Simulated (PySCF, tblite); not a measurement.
**C2H6Cl4GeSi: geometry, infrared bands and NMR shifts**

What infrared bands and NMR shifts should C2H6Cl4GeSi (`[Cl][GeH2][CH2][SiH2]C(Cl)(Cl)Cl`) show?

Programs: tblite 0.8.0 and PySCF 2.14.0, with density-fitted response routines of our own. Each step states its level of theory. These are calculated values for one molecule in the gas phase, unless marked as measured. Atoms are numbered from 0 throughout.

## 1. The starting structure

14 atoms, charge 0, multiplicity 1; geometry from: force field or distance geometry start.

Bonds of the start (Å): Cl0–Ge1 2.16, Ge1–C2 1.91, C2–Si3 1.86, Si3–C4 1.87, C4–Cl5 1.79, C4–Cl6 1.77, C4–Cl7 1.78, Ge1–H8 1.53, Ge1–H9 1.56, C2–H10 1.11, C2–H11 1.12, Si3–H12 1.49, Si3–H13 1.48.

## 2. Geometry optimisation with GFN2-xTB

The job: settings as JSON, then the geometry in Å.

```
{"job": {"kind": "relax", "xc": "GFN2-xTB", "basis": "xTB"}, "charge": 0, "multiplicity": 1}
Cl     2.081500    -0.008000     2.407100
Ge     1.722900     0.895800     0.473300
C      0.953800    -0.298600    -0.806600
Si    -0.630900    -1.097000    -0.253000
C     -1.977500     0.141100     0.143500
Cl    -1.843700     1.447600    -1.075600
Cl    -1.716300     0.765600     1.775700
Cl    -3.571500    -0.634000     0.009200
H      0.975300     2.208700     0.685100
H      3.133000     1.282800    -0.058500
H      1.704600    -1.079700    -1.056500
H      0.720100     0.307100    -1.723000
H     -0.429500    -2.054800     0.866800
H     -1.122500    -1.877100    -1.409700
```

Command:

```console
> OMP_NUM_THREADS=1 python probes_run.py task.json out
```

The driver reads the jobs from task.json and runs them one after another.

Log:

```text
step      E/eV     max force
  0    -795.30288    2.262
  1    -795.44356    1.128
  2    -795.50183    0.525
  3    -795.52716    0.498
  4    -795.55136    0.428
  5    -795.56245    0.343
  6    -795.56897    0.196
  7    -795.57219    0.196
  8    -795.57547    0.134
  9    -795.57844    0.150
 10    -795.58097    0.122
 11    -795.58307    0.143
 12    -795.58525    0.156
 13    -795.58767    0.132
 14    -795.59008    0.122
 15    -795.59213    0.112
 16    -795.59382    0.123
 17    -795.59543    0.114
 18    -795.59707    0.097
 19    -795.59860    0.106
 20    -795.59993    0.105
 21    -795.60113    0.092
 22    -795.60228    0.102
 23    -795.60337    0.090
 24    -795.60442    0.109
 25    -795.60552    0.116
 26    -795.60665    0.093
 27    -795.60759    0.082
 28    -795.60816    0.053
 29    -795.60850    0.047
 30    -795.60882    0.051
 31    -795.60919    0.067
 32    -795.60957    0.064
 33    -795.60987    0.044
 34    -795.61007    0.036
 35    -795.61025    0.042
 36    -795.61047    0.046
 37    -795.61077    0.063
 38    -795.61111    0.067
 39    -795.61136    0.044
 40    -795.61150    0.028
 41    -795.61159    0.030
 42    -795.61169    0.038
 43    -795.61183    0.050
 44    -795.61197    0.044
 45    -795.61208    0.024
 46    -795.61216    0.021
 47    -795.61224    0.032
 48    -795.61236    0.040
 49    -795.61251    0.041
 50    -795.61265    0.034
 51    -795.61277    0.021
 52    -795.61286    0.033
 53    -795.61297    0.039
 54    -795.61311    0.042
 55    -795.61326    0.036
 56    -795.61338    0.028
 57    -795.61348    0.030
 58    -795.61360    0.042
 59    -795.61375    0.056
 60    -795.61390    0.050
 61    -795.61400    0.026
 62    -795.61405    0.014
 63    -795.61407    0.013
 64    -795.61410    0.014
 65    -795.61413    0.017
 66    -795.61415    0.013
 67    -795.61416    0.007
```

Along the way: (not every step is listed)

```
step  energy from step 0 (eV)  largest force (eV/Å)
   0                   0.0000                2.2616
   1                  -0.1407                1.1278
   2                  -0.1990                0.5250
   3                  -0.2243                0.4982
   4                  -0.2485                0.4278
   5                  -0.2596                0.3429
   6                  -0.2661                0.1961
   7                  -0.2693                0.1962
   8                  -0.2726                0.1335
  13                  -0.2848                0.1320
  18                  -0.2942                0.0971
  23                  -0.3005                0.0900
  28                  -0.3053                0.0533
  33                  -0.3070                0.0440
  38                  -0.3082                0.0669
  43                  -0.3090                0.0504
  48                  -0.3095                0.0397
  53                  -0.3101                0.0394
  58                  -0.3107                0.0416
  62                  -0.3112                0.0139
  63                  -0.3112                0.0132
  64                  -0.3112                0.0139
  65                  -0.3113                0.0166
  66                  -0.3113                0.0132
  67                  -0.3113                0.0068
```

Close pairs (by a distance rule), those that changed most:

```
   bond  before (Å)  after (Å)  change (Å)
 Ge1–C2       1.912      1.993      +0.081
 Si3–C4       1.872      1.942      +0.070
Cl0–Ge1       2.164      2.096      -0.068
 Ge1–H9       1.556      1.520      -0.036
 C2–H11       1.123      1.089      -0.034
 C2–Si3       1.859      1.888      +0.029
Si3–H12       1.487      1.460      -0.027
 C2–H10       1.112      1.090      -0.022
```

The end geometry stands in the next job.

## 3. Vibrational analysis with GFN2-xTB

The job: settings as JSON, then the geometry in Å.

```
{"job": {"kind": "ir", "xc": "GFN2-xTB", "basis": "xTB"}, "charge": 0, "multiplicity": 1}
Cl     1.972204     0.038887     2.363847
Ge     1.684539     0.973475     0.509472
C      0.975607    -0.344915    -0.806992
Si    -0.629421    -1.242488    -0.378510
C     -1.893399     0.137386     0.140704
Cl    -1.897298     1.453301    -1.048133
Cl    -1.459646     0.810577     1.719855
Cl    -3.525050    -0.543585     0.243503
H      0.871869     2.227653     0.684506
H      3.062104     1.395522     0.023862
H      1.759104    -1.087555    -0.957255
H      0.858758     0.183409    -1.752307
H     -0.551274    -2.121183     0.785118
H     -1.228776    -1.880958    -1.549836
```

Log:

```text
mode    cm-1     km/mol
  1      23.5      0.42
  2      52.3      0.64
  3      68.4      0.76
  4      77.6      2.18
  5     115.8      1.39
  6     135.1      0.21
  7     157.9      3.81
  8     207.1      0.29
  9     241.2      3.87
 10     248.7      5.66
 11     277.3     15.80
 12     375.9     28.28
 13     414.8      0.64
 14     438.7      9.54
 15     459.1     46.79
 16     528.2     34.20
 17     554.0     18.13
 18     582.6      2.46
 19     627.9     21.41
 20     658.5     77.67
 21     672.0     24.22
 22     694.2    331.57
 23     716.6    230.97
 24     749.6    178.95
 25     792.2    149.66
 26     835.7     58.49
 27     855.4    111.22
 28     997.0      6.47
 29    1105.1     70.45
 30    1413.8      6.80
 31    1848.7    347.94
 32    1952.7    399.28
 33    2284.5    270.93
 34    2303.9    140.78
 35    2972.4     25.91
 36    2980.8      4.48
```

The strongest bands and the atoms that carry them (share of the mass-weighted mode):

```
cm⁻¹  km/mol                        atoms
 694   331.6    H9 28 %, H8 23 %, C2 13 %
 717   231.0  H13 35 %, H12 29 %, C2 14 %
 750   178.9           H12 46 %, H13 42 %
 792   149.7            C2 39 %, Si3 21 %
1849   347.9                      H9 93 %
1953   399.3                      H8 93 %
2284   270.9                     H13 94 %
2304   140.8                     H12 94 %
```

## 4. NMR shieldings: PBE0/pcSseg-1

The job, as its differences from that of step 3:

```diff
@@ -1,2 +1,2 @@
-{"job": {"kind": "ir", "xc": "GFN2-xTB", "basis": "xTB"}, "charge": 0, "multiplicity": 1}
+{"job": {"kind": "nmr", "xc": "PBE0", "basis": "pcSseg-1"}, "charge": 0, "multiplicity": 1}
 Cl     1.972204     0.038887     2.363847
```

Level: GIAO PBE0/pcSseg-1 NMR shielding, non-relativistic, gas phase.

Log:

```text
coarse grid: 64288 points
cycle   1  E = -4285.6168223062  dE =  1.524e-01  |g| = 1.044e+00  |ddm| = 3.725e+00
cycle   2  E = -4285.4331841294  dE =  1.836e-01  |g| = 1.377e+00  |ddm| = 1.581e+00
cycle   3  E = -4285.7375961646  dE = -3.044e-01  |g| = 2.384e-01  |ddm| = 1.139e+00
cycle   4  E = -4285.7497171820  dE = -1.212e-02  |g| = 8.773e-02  |ddm| = 2.604e-01
cycle   5  E = -4285.7511899356  dE = -1.473e-03  |g| = 1.061e-02  |ddm| = 7.447e-02
cycle   6  E = -4285.7512191807  dE = -2.925e-05  |g| = 3.257e-03  |ddm| = 1.668e-02
cycle   7  E = -4285.7512215684  dE = -2.388e-06  |g| = 1.033e-03  |ddm| = 3.985e-03
final grid: 126600 points
cycle   8  E = -4285.7512031807  dE =  1.029e-07  |g| = 1.311e-03  |ddm| = 3.009e-03
cycle   9  E = -4285.7512027617  dE =  4.190e-07  |g| = 1.821e-03  |ddm| = 3.021e-03
cycle  10  E = -4285.7512036266  dE = -8.649e-07  |g| = 7.548e-05  |ddm| = 1.770e-03
cycle  11  E = -4285.7512036280  dE = -1.364e-09  |g| = 1.332e-05  |ddm| = 9.837e-05
cycle  12  E = -4285.7512036280  dE = -2.001e-11  |g| = 4.062e-06  |ddm| = 1.381e-05
converged SCF energy = -4285.7512036280

GIAO shielding tensors (ppm)
atom      isotropic    diamagn.    paramagn.     s11        s22        s33       span
  0 Cl    1023.924    1147.902    -123.977    976.851   1018.447   1076.475     99.624
  1 Ge    1357.247    2753.085   -1395.838   1231.733   1330.444   1509.563    277.830
  2 C      186.226     254.986     -68.759    176.905    187.920    193.854     16.948
  3 Si     362.145     876.785    -514.640    324.732    357.697    404.006     79.274
  4 C       75.315     247.193    -171.877     53.821     85.171     86.953     33.132
  5 Cl     538.901    1146.095    -607.194    200.275    491.192    925.237    724.962
  6 Cl     511.339    1146.363    -635.024    180.534    472.376    881.108    700.575
  7 Cl     518.512    1144.426    -625.914    167.610    451.106    936.820    769.210
  8 H       25.927      27.288      -1.361     19.128     22.804     35.847     16.720
  9 H       26.270      26.609      -0.339     18.701     21.185     38.923     20.222
 10 H       31.227      29.086       2.142     25.376     28.617     39.689     14.312
 11 H       31.123      29.956       1.167     25.933     28.204     39.232     13.300
 12 H       26.956      27.311      -0.355     24.159     25.330     31.380      7.222
 13 H       26.975      27.497      -0.523     22.672     25.700     32.552      9.879
```

Wall time 32 s (1 thread of AMD EPYC 9R45, shared host); peak memory 1.1 GiB.

The references, computed at this level on geometries of the same kind, shield at (ppm): ¹H TMS 31.72, ¹³C TMS 186.9, ²⁹Si TMS 349.2, ⁷³Ge GeMe4 1331, ³⁵Cl HCl 950. Their shielding less the atom's gives the shift. The references are single molecules in the gas phase. Atoms listed in one row are averaged.

```
        atoms                                         environment  σ (ppm)  δ (ppm)
           C4  fully substituted sp3 carbon bonded to 3 Cl and Si     75.3    111.6
           C2                         sp3 CH2 bonded to Ge and Si    186.2      0.7
       H8, H9             hydrogen on a germanium bonded to C, Cl    26.10     5.62
     H12, H13                 hydrogen on a silicon bonded to 2 C    26.97     4.75
     H10, H11          hydrogen on an sp3 CH2 bonded to Ge and Si    31.18     0.54
Cl5, Cl6, Cl7                                chlorine bonded to C      523      427
          Cl0                               chlorine bonded to Ge     1024      -74
          Ge1                      germanium bonded to C, Cl, 2 H     1357      -26
          Si3                          silicon bonded to 2 C, 2 H    362.1    -13.0
```

Charges from the same density, by scheme (e):

```
        atoms  Mulliken    IAO  Hirshfeld  ESP fit
          Cl0     -0.32  -0.31      -0.16    -0.20
          Ge1      0.44   0.69       0.34     0.33
           C2     -0.81  -0.80      -0.24    -0.48
          Si3      0.79   0.78       0.31     0.45
           C4     -0.54  -0.25       0.00    -0.60
Cl5, Cl6, Cl7      0.02  -0.03      -0.02     0.09
```

Mayer bond orders: Cl0–Ge1 0.96, Ge1–C2 0.94, C2–Si3 0.90, Si3–C4 0.66, C4–Cl5 1.00, C4–Cl6 1.01, C4–Cl7 1.02.

The fields below are evaluated on a grid from the run's orbitals.

Frontier orbitals at PBE0/pcSseg-1, with the share of their density that lies nearest to each atom:

```
orbital  energy (eV)                                          lies on
   HOMO        -8.53      Cl6, Cl7 about 20 % each; C4 17 %; Cl5 15 %
   LUMO        -0.91  C4 24 %; Cl5, Cl6, Cl7 about 19 % each; Si3 6 %
```

ELF in a plane through or near 6 of the atoms.

Ten even steps from '0' (0.00) to '9' (1.00):
```
0000000000000000000000000000
0000000000000000000000000000
0000000000000024442000000000
0000000000000257774000000000
0000000014300488885001210000
0000000037840588773017752000
0000000148970387763158873000
0000233312141023644762484100
0001798344512002641866284100
0003999546524104986665884100
0003999821388762376128863000
0000799524773880313103541000
0000144003753781228700000000
0000000017998663799980000000
0000000029998323899991000000
0000000006995000699980000000
0000000000220000168620000000
0000000000000000000000000000
0000000000000000000000000000
0000000000000000000000000000
```
The map spans 12.1 Å across and 9.4 Å up, centred on the molecule. Atoms in the plane (x, y in Å): Ge1 (-1.9, 0.5), C2 (-0.7, -1.0), C4 (1.7, 0.8), Cl7 (3.5, 0.8), H10 (-1.2, -1.9), H13 (1.9, -1.9).

On the surface of density 0.002 e/bohr³ the electrostatic potential runs from -0.56 V near Cl0 to 1.52 V near H10.

## 5. Summary of results

| quantity | value |
| --- | --- |
| strongest single infrared mode (GFN2-xTB) | 1953 cm⁻¹, 399 km/mol |
| zero-point energy (GFN2-xTB) | 42.1 kcal/mol |
| ¹³C shifts against TMS (PBE0/pcSseg-1) | 111.6, 0.7 ppm |
| ¹H shifts against TMS (PBE0/pcSseg-1, means over atoms taken as alike) | 5.62, 4.75, 0.54 ppm |
| ³⁵Cl shifts against HCl (PBE0/pcSseg-1, means over atoms taken as alike) | 427, -74 ppm |
| ⁷³Ge shifts against GeMe4 (PBE0/pcSseg-1) | -26 ppm |
| ²⁹Si shifts against TMS (PBE0/pcSseg-1) | -13.0 ppm |
| surface potential, least and greatest | -0.56 V and 1.52 V |

In words: The optimisation took 67 steps and gained 0.311 eV; among the close pairs (by a distance rule), Ge1–C2 changed most, from 1.912 to 1.993 Å. No mode is imaginary among the 36: a minimum at this level. The strongest single mode, at 1953 cm⁻¹, moves mainly H8. GFN2-xTB is a fitted tight-binding method: band positions and strengths are rough. Its intensities can rank the bands wrongly. C4 stands next to heavy halogen, whose spin-orbit shielding this run leaves out, so the computed shift lies too far downfield, most of all for carbon beside Br or I. At PBE0/pcSseg-1: The widest tensor belongs to Cl5, Cl6, Cl7: span 732 ppm, with a paramagnetic part of -623 ppm. By nearest atom (PBE0/pcSseg-1), the HOMO sits on Cl6, Cl7 about 20 % each; C4 17 % and the LUMO on C4 24 %; Cl5, Cl6, Cl7 about 19 % each. Spin-orbit coupling is left out, which matters for shieldings and couplings at and beside the heavy atoms.
